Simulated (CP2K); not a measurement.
# PM3 run of C3H6AlNO (SMILES [CH3][Al]([CH3])[N]=C=O)

Aim: the energy difference between two shapes of C3H6AlNO at PM3, from 2 runs. 

The calculation is run with CP2K 2026.2.

1 further run of the same task is left out (set aside as unsound or not needed).

## 1. The structure to begin with

C3H6AlNO has 12 atoms, charge 0, and is taken as a singlet. SMILES: `[CH3][Al]([CH3])[N]=C=O`. The coordinates come from a PBE0-D4/def2-TZVP relaxation.

Bond lengths: C1–Al2 1.942 Å, Al2–C3 1.942 Å, Al2–N4 1.784 Å, N4–C5 1.194 Å, C5–O6 1.168 Å, C1–H7 1.095 Å, C1–H8 1.095 Å, C1–H9 1.092 Å, C3–H10 1.095 Å, C3–H11 1.092 Å, C3–H12 1.095 Å. Some angles: C1–Al2–C3 127.3°, C1–Al2–N4 116.4°, C3–Al2–N4 116.4°, Al2–N4–C5 180.0°, N4–C5–O6 180.0°, Al2–C1–H7 110.6°, Al2–C1–H8 110.9°, Al2–C1–H9 113.0°, Al2–C3–H10 110.7°, Al2–C3–H11 113.0°.

## 2. Energy and forces at PM3

File gas.inp:

```
&GLOBAL
    PROJECT gas
    RUN_TYPE ENERGY_FORCE
    PRINT_LEVEL MEDIUM
&END GLOBAL
&FORCE_EVAL
    METHOD QS
    &DFT
        CHARGE 0
        MULTIPLICITY 1
        &QS
            METHOD PM3
            EPS_DEFAULT 1.0E-10
            &SE
                &COULOMB
                    CUTOFF [angstrom] 50
                    RC_RANGE [angstrom] 0
                &END COULOMB
                &EXCHANGE
                    CUTOFF [angstrom] 50
                    RC_RANGE [angstrom] 0
                &END EXCHANGE
            &END SE
        &END QS
        &POISSON
            PERIODIC NONE
            POISSON_SOLVER ANALYTIC
        &END POISSON
        &SCF
            SCF_GUESS ATOMIC
            EPS_SCF 1.0E-06
            MAX_SCF 50
            &OT ON
                MINIMIZER DIIS
                PRECONDITIONER FULL_SINGLE_INVERSE
            &END OT
            &OUTER_SCF
                EPS_SCF 1.0E-06
                MAX_SCF 5
            &END OUTER_SCF
        &END SCF
        &PRINT
            &MOMENTS
                PERIODIC F
                REFERENCE COM
                MAX_MOMENT 1
            &END MOMENTS
            &MO_CUBES
                NLUMO 5
                NHOMO -1
                WRITE_CUBE F
            &END MO_CUBES
            &HIRSHFELD OFF
            &END HIRSHFELD
        &END PRINT
    &END DFT
    &SUBSYS
        &CELL
            ABC [angstrom] 21.6 21.3 18.1
            PERIODIC NONE
        &END CELL
        &COORD
            C     -0.499300    -1.900000    -0.280100
            Al     0.069200    -0.063400    -0.008100
            C      1.888300     0.615900     0.000100
            N     -1.224800     1.135000     0.260500
            C     -2.090400     1.937400     0.441000
            O     -2.937400     2.722400     0.617500
            H     -1.111400    -1.984100    -1.184200
            H     -1.127000    -2.240900     0.549200
            H      0.337800    -2.595000    -0.378300
            H      2.121200     1.087700     0.960300
            H      2.634300    -0.161200    -0.181500
            H      2.016500     1.390900    -0.762400
        &END COORD
        &TOPOLOGY
            &CENTER_COORDINATES
            &END CENTER_COORDINATES
        &END TOPOLOGY
    &END SUBSYS
    &PRINT
        &FORCES ON
        &END FORCES
    &END PRINT
&END FORCE_EVAL
```

On the command line:

```console
$ OMP_NUM_THREADS=1 cp2k.psmp -i gas.inp -o gas.out
```

Standard output:

```text
CP2K| version string:                                       CP2K version 2026.2
[...]
 GLOBAL| Method name                                                        CP2K
[...]
 GLOBAL| Run type                                                   ENERGY_FORCE
[...]
                             - Atoms:                                         12
[...]
                             - Spherical basis functions:                     30
[...]
 Number of electrons:                                                         32
[...]
     1 OT DIIS     0.80E-01    0.0     0.28780574       -27.8694076999 -2.79E+01
[...]
    13 OT DIIS     0.80E-01    0.0     0.00000076       -35.0665125569 -1.38E-10
  *** SCF run converged in    13 steps ***
  Core-core repulsion energy [eV]:                           2126.93316515279184
  Core Hamiltonian energy [eV]:                             -1493.41473219493241
  Two-electron integral energy [eV]:                        -3175.45353330634407
  Electronic energy [eV]:                                   -3081.14149884810422
  Total energy [eV]:                                         -954.20833369531238
  Atomic reference energy [eV]:                               952.66791208291238
  Heat of formation [kcal/mol]:                               -35.52296908851906
[...]
 SE_DIPOLE| Moment [Debye]         -1.81268617       1.67818983       0.38292063
 SE_DIPOLE| Derivative [a.u.]       0.00000000       0.00000000       0.00000000
 *** WARNING in qs_scf_post_se.F:140 :: Printing of MO cube files not ***
 *** implemented for Semi-Empirical method.                           ***
 ENERGY| Total FORCE_EVAL ( QS ) energy [hartree]            -35.066512556898971
 FORCES| Atomic forces [hartree/bohr]
 FORCES|   Atom     x               y               z               |f|
 FORCES|      1  2.63525620E-03  6.51698946E-03  7.14750038E-04   7.06587535E-03
 FORCES|      2 -2.28921244E-03  2.15547747E-03  4.57857812E-04   3.17745346E-03
 FORCES|      3 -6.38335980E-03 -2.99555023E-03 -5.48272627E-05   7.05149697E-03
 FORCES|      4  5.34573232E-02 -4.95569938E-02 -1.11432674E-02   7.37411245E-02
 FORCES|      5 -1.04250849E-03  9.80178784E-04  2.31721158E-04   1.44957549E-03
 FORCES|      6 -4.15799498E-02  3.85352583E-02  8.66227409E-03   5.73488740E-02
 FORCES|      7  1.89895428E-03  2.43137271E-03  3.03826892E-04   3.09998571E-03
 FORCES|      8  2.08414507E-03  2.33407455E-03  4.01919386E-04   3.15485402E-03
 FORCES|      9 -4.98283829E-04  3.60905504E-03  6.77347621E-04   3.70572056E-03
 FORCES|     10 -2.30359705E-03 -2.14314749E-03 -2.06843532E-04   3.15316108E-03
 FORCES|     11 -3.69615743E-03  2.65030313E-04  2.47140320E-04   3.71387926E-03
 FORCES|     12 -2.28260987E-03 -2.13174508E-03 -2.91899081E-04   3.13685352E-03
 FORCES| Sum     4.71844785E-16  5.82867088E-16 -3.81639165E-16
[...]
```

Wall time 2.1 s (1 thread of Intel Xeon Platinum 8375C at 2.90GHz (Ice Lake), shared host); peak memory 0.18 GiB.

## 3. The distorted shape, same level

File molecule.inp:

```
&global
  project molecule
  run_type ENERGY_FORCE
  print_level MEDIUM
&end global
&force_eval
  method QUICKSTEP
  &dft
    charge 0
    multiplicity 1
    &qs
      method PM3
      eps_default 1.0E-10
      &se
        &coulomb
          cutoff [angstrom] 50
          rc_range [angstrom] 0
        &end coulomb
        &exchange
          cutoff [angstrom] 50
          rc_range [angstrom] 0
        &end exchange
      &end se
    &end qs
    ! isolated system
    &poisson
      periodic NONE
      poisson_solver ANALYTIC
    &end poisson
    ! self-consistent field
    &scf
      scf_guess ATOMIC
      eps_scf 1.0E-06
      max_scf 50
      &ot ON
        minimizer DIIS
        preconditioner FULL_SINGLE_INVERSE
      &end ot
      &outer_scf
        eps_scf 1.0E-06
        max_scf 5
      &end outer_scf
    &end scf
    &print
      &moments
        periodic F
        reference COM
        max_moment 1
      &end moments
      &mo_cubes
        nlumo 5
        nhomo -1
        write_cube F
      &end mo_cubes
      &hirshfeld OFF
      &end hirshfeld
    &end print
  &end dft
  &subsys
    ! box in angstrom
    &cell
      abc [angstrom] 21.6 21.2 18.1
      periodic NONE
    &end cell
    &coord
      C     -0.474230    -1.858070    -0.266394
      Al     0.076721    -0.050432    -0.019156
      C      1.935156     0.588343     0.016055
      N     -1.206036     1.162559     0.281017
      C     -2.053543     1.909664     0.447308
      O     -2.930729     2.674953     0.628687
      H     -1.071065    -1.971478    -1.196486
      H     -1.110908    -2.251346     0.534997
      H      0.334556    -2.557290    -0.353304
      H      2.151256     1.085293     0.948194
      H      2.658411    -0.150414    -0.160539
      H      1.997317     1.404753    -0.754680
    &end coord
    &topology
      &center_coordinates
      &end center_coordinates
    &end topology
  &end subsys
  &print
    &forces ON
    &end forces
  &end print
&end force_eval
```

On the command line:

```console
$ OMP_NUM_THREADS=1 cp2k.psmp -i molecule.inp -o molecule.out
```

Standard output (excerpt; [...] marks lines left out):

```text
CP2K| version string:                                       CP2K version 2026.2
[...]
 GLOBAL| Method name                                                        CP2K
[...]
 GLOBAL| Run type                                                   ENERGY_FORCE
[...]
                             - Atoms:                                         12
[...]
                             - Spherical basis functions:                     30
[...]
 Number of electrons:                                                         32
[...]
     1 OT DIIS     0.80E-01    0.0     0.28891885       -27.7925623943 -2.78E+01
[...]
    13 OT DIIS     0.80E-01    0.0     0.00000090       -35.0528401331 -1.80E-10
  *** SCF run converged in    13 steps ***
  Core-core repulsion energy [eV]:                           2138.69632921715902
  Core Hamiltonian energy [eV]:                             -1496.03447691637166
  Two-electron integral energy [eV]:                        -3192.99628084987626
  Electronic energy [eV]:                                   -3092.53261734130956
  Total energy [eV]:                                         -953.83628812415054
  Atomic reference energy [eV]:                               952.66791208291238
  Heat of formation [kcal/mol]:                               -26.94339371933885
[...]
 SE_DIPOLE| Moment [Debye]         -2.33956205       2.11821789       0.67512117
 SE_DIPOLE| Derivative [a.u.]       0.00000000       0.00000000       0.00000000
 *** WARNING in qs_scf_post_se.F:140 :: Printing of MO cube files not ***
 *** implemented for Semi-Empirical method.                           ***
 ENERGY| Total FORCE_EVAL ( QS ) energy [hartree]            -35.052840133168196
[...]
```

Wall time 2.4 s (1 thread of Intel Xeon Platinum 8375C at 2.90GHz (Ice Lake), shared host); peak memory 0.18 GiB.

## 4. Results

Level: PM3.

```
                                                  quantity           value
                                 first shape: total energy    -35.06651 Eh
                                first shape: dipole moment          2.50 D
    first shape: heat of formation at this unrelaxed shape  -35.5 kcal/mol
                     first shape: largest force on an atom      3.792 eV/Å
                             distorted shape: total energy    -35.05284 Eh
                            distorted shape: dipole moment          3.23 D
distorted shape: heat of formation at this unrelaxed shape  -26.9 kcal/mol
                 distorted shape: largest force on an atom     10.115 eV/Å
                    energy change with the atoms displaced        0.372 eV
```

With the atoms displaced the energy rises by 0.37 eV (8.6 kcal/mol). The first shape isn't relaxed at this level, so the change isn't measured from a minimum. The largest force (first shape) is 3.79 eV/Å: the shape isn't a stationary point for this species at this level.
